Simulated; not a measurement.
**C6H7N (SMILES Cc1cccnc1) at CAM-B3LYP/6-31G(d) (spherical functions)**

Aim: the vertical singlet–triplet gap of C6H7N at CAM-B3LYP/6-31G* (spherical functions), from 2 runs. 

The calculation is run with an electronic-structure code.

49 further runs of the same task are left out: 49 set aside as unsound or not needed. Runs told in other sessions of the task aren't counted.

## Step 1: The molecule

The species is C6H7N (14 atoms), meant as a singlet with charge 0. As SMILES, `Cc1cccnc1`. The coordinates come from a PBE0-D4/def2-TZVP relaxation.

Bond lengths: C1–C2 1.496 Å, C2–C3 1.390 Å, C3–C4 1.383 Å, C4–C5 1.387 Å, C5–N6 1.327 Å, C2–C7 1.391 Å, N6–C7 1.328 Å, C1–H8 1.093 Å, C1–H9 1.093 Å, C1–H10 1.091 Å, C3–H11 1.086 Å, C4–H12 1.084 Å, C5–H13 1.087 Å, C7–H14 1.088 Å. Some angles: C1–C2–C3 121.9°, C1–C2–C7 121.4°, C3–C2–C7 116.7°, C2–C3–C4 119.5°, C3–C4–C5 118.5°, C4–C5–N6 123.1°, C5–N6–C7 117.5°, C2–C7–N6 124.6°, C2–C1–H8 111.2°, C2–C1–H9 111.2°.

## Step 2: A single-point energy at CAM-B3LYP/6-31G(d) (spherical functions)

in.yaml reads:

```yaml
crystal:
  periodic: [false, false, false]
  atoms:
    - {symbol: C, position_ang: [0.524950, -1.512410, 1.327200]}
    - {symbol: C, position_ang: [0.224560, -0.405030, 0.367760]}
    - {symbol: C, position_ang: [-1.070980, -0.129080, -0.055040]}
    - {symbol: C, position_ang: [-1.291690, 0.907450, -0.943280]}
    - {symbol: C, position_ang: [-0.202590, 1.643880, -1.386730]}
    - {symbol: N, position_ang: [1.042560, 1.400960, -0.999040]}
    - {symbol: C, position_ang: [1.235050, 0.401840, -0.145980]}
    - {symbol: H, position_ang: [0.202320, -2.478600, 0.930130]}
    - {symbol: H, position_ang: [0.007360, -1.363200, 2.278590]}
    - {symbol: H, position_ang: [1.594470, -1.574950, 1.533780]}
    - {symbol: H, position_ang: [-1.901330, -0.725030, 0.311300]}
    - {symbol: H, position_ang: [-2.290600, 1.144890, -1.289580]}
    - {symbol: H, position_ang: [-0.339560, 2.465350, -2.084670]}
    - {symbol: H, position_ang: [2.265470, 0.223930, 0.155570]}
basis:
  gaussian:
    orbitals: 6-31G_st_-spherical.json
hamiltonian:
  xc: {name: CAM-B3LYP}
accuracy: high
output: {orbitals: {seedname: orbitals}}
```

The basis set 6-31G* is read from a file made from the Basis Set Exchange's data (not shown).

Command:

```bash
$ dft run in.yaml --threads 1 --pin off --max-ram 3480MiB --events-out events.jsonl --progress --plain --runs-dir runs
```

The program printed:

```text
Warning: RAYON_NUM_THREADS=1 ignored (pool sized by the plan → 1); use --threads N
Functional definition: CAM-B3LYP
  name "CAM-B3LYP"
  parameter alpha = 0.19
  parameter beta = 0.46
  parameter omega = 0.33/bohr
  parameter ac = 0.81
  exchange = (1 - alpha - beta)*b88_x + beta*b88_x_sr(omega) + alpha*exact_x + beta*exact_x_lr(omega)
  correlation = (1 - ac)*vwn5_c + ac*lyp_c
2824 factors; integrals over basis functions are off by at most 5.3e-9 eV
497 factors; integrals over basis functions are off by at most 2.6e-9 eV
mean field evaluation 1: about -7816.5461 eV, gradient 4.3e1 eV
mean field evaluation 2: about -7818.1856 eV, gradient 3.6e1 eV
mean field evaluation 4: about -7821.0621 eV, gradient 2.4e0 eV
mean field evaluation 8: about -7821.3768 eV, gradient 1.8e-1 eV
mean field evaluation 16: about -7821.3769 eV, gradient 2.3e-4 eV
mean field -7821.37685176 eV, -287.4302977827 hartree, gradient 5.3e-8 eV, S^2 0.000000; 0 other end points of the search recorded, 0 dependent functions left out
reference -7821.37687049 eV, -287.4302984710 hartree; 25, 25 occupied and 87, 87 virtual orbitals, 2824 factors
Total energy: -7821.37687049 eV, -287.4302984710 hartree
```

Wall time 18 s (1 thread of Intel Xeon Platinum 8259CL at 2.50GHz (Skylake/Cascade Lake), shared host); peak memory 0.56 GiB.

## Step 3: The triplet

molecule.yaml reads:

```yaml
crystal:
  periodic: [false, false, false]
  atoms:
    - {symbol: C, position_ang: [0.524950, -1.512410, 1.327200]}
    - {symbol: C, position_ang: [0.224560, -0.405030, 0.367760]}
    - {symbol: C, position_ang: [-1.070980, -0.129080, -0.055040]}
    - {symbol: C, position_ang: [-1.291690, 0.907450, -0.943280]}
    - {symbol: C, position_ang: [-0.202590, 1.643880, -1.386730]}
    - {symbol: "N", position_ang: [1.042560, 1.400960, -0.999040]}
    - {symbol: C, position_ang: [1.235050, 0.401840, -0.145980]}
    - {symbol: H, position_ang: [0.202320, -2.478600, 0.930130]}
    - {symbol: H, position_ang: [0.007360, -1.363200, 2.278590]}
    - {symbol: H, position_ang: [1.594470, -1.574950, 1.533780]}
    - {symbol: H, position_ang: [-1.901330, -0.725030, 0.311300]}
    - {symbol: H, position_ang: [-2.290600, 1.144890, -1.289580]}
    - {symbol: H, position_ang: [-0.339560, 2.465350, -2.084670]}
    - {symbol: H, position_ang: [2.265470, 0.223930, 0.155570]}
basis:
  gaussian: {orbitals: 6-31G_st_-spherical.json}
magnetization: {spin_polarized: true, initial_magnetization: 2}
hamiltonian: {xc: {name: CAM-B3LYP}}
accuracy: high
output: {orbitals: {seedname: orbitals}}
```

The basis set 6-31G* is read from a file made from the Basis Set Exchange's data (not shown).

Command:

```bash
$ dft run molecule.yaml --threads 1 --pin off --max-ram 3480MiB --events-out events.jsonl --progress --plain --runs-dir runs
```

The program printed (excerpt; [...] marks lines left out):

```text
Warning: RAYON_NUM_THREADS=1 ignored (pool sized by the plan → 1); use --threads N
[... 2 set-up lines as earlier in the session ...]
[...]
2824 factors; integrals over basis functions are off by at most 5.3e-9 eV
497 factors; integrals over basis functions are off by at most 2.6e-9 eV
[...]
mean field -7816.95868098 eV, -287.2679330010 hartree, gradient 2.9e-8 eV, S^2 2.045900; 6 other end points of the search recorded, 0 dependent functions left out
reference -7816.95869990 eV, -287.2679336963 hartree; 26, 24 occupied and 86, 88 virtual orbitals, 2824 factors
Total energy: -7816.95869990 eV, -287.2679336963 hartree
```

It took 72 s on 1 thread of Intel Xeon Platinum 8259CL at 2.50GHz (Skylake/Cascade Lake), shared host; peak memory 0.78 GiB.

## Step 4: What came out

At CAM-B3LYP/6-31G* (spherical functions):

```
                                        quantity          value
                           singlet: total energy  -287.43030 Eh
                            singlet: HOMO energy       -8.28 eV
                            singlet: LUMO energy        0.85 eV
                          singlet: HOMO–LUMO gap        9.13 eV
                           triplet: total energy  -287.26793 Eh
     triplet: HOMO energy (highest over α and β)       -4.04 eV
      triplet: LUMO energy (lowest over α and β)       -3.47 eV
                                   triplet: ⟨S²⟩          2.046
vertical energy of the triplet above the singlet       4.418 eV
```

At this shape the triplet lies 4.42 eV (426 kJ/mol) above the singlet.
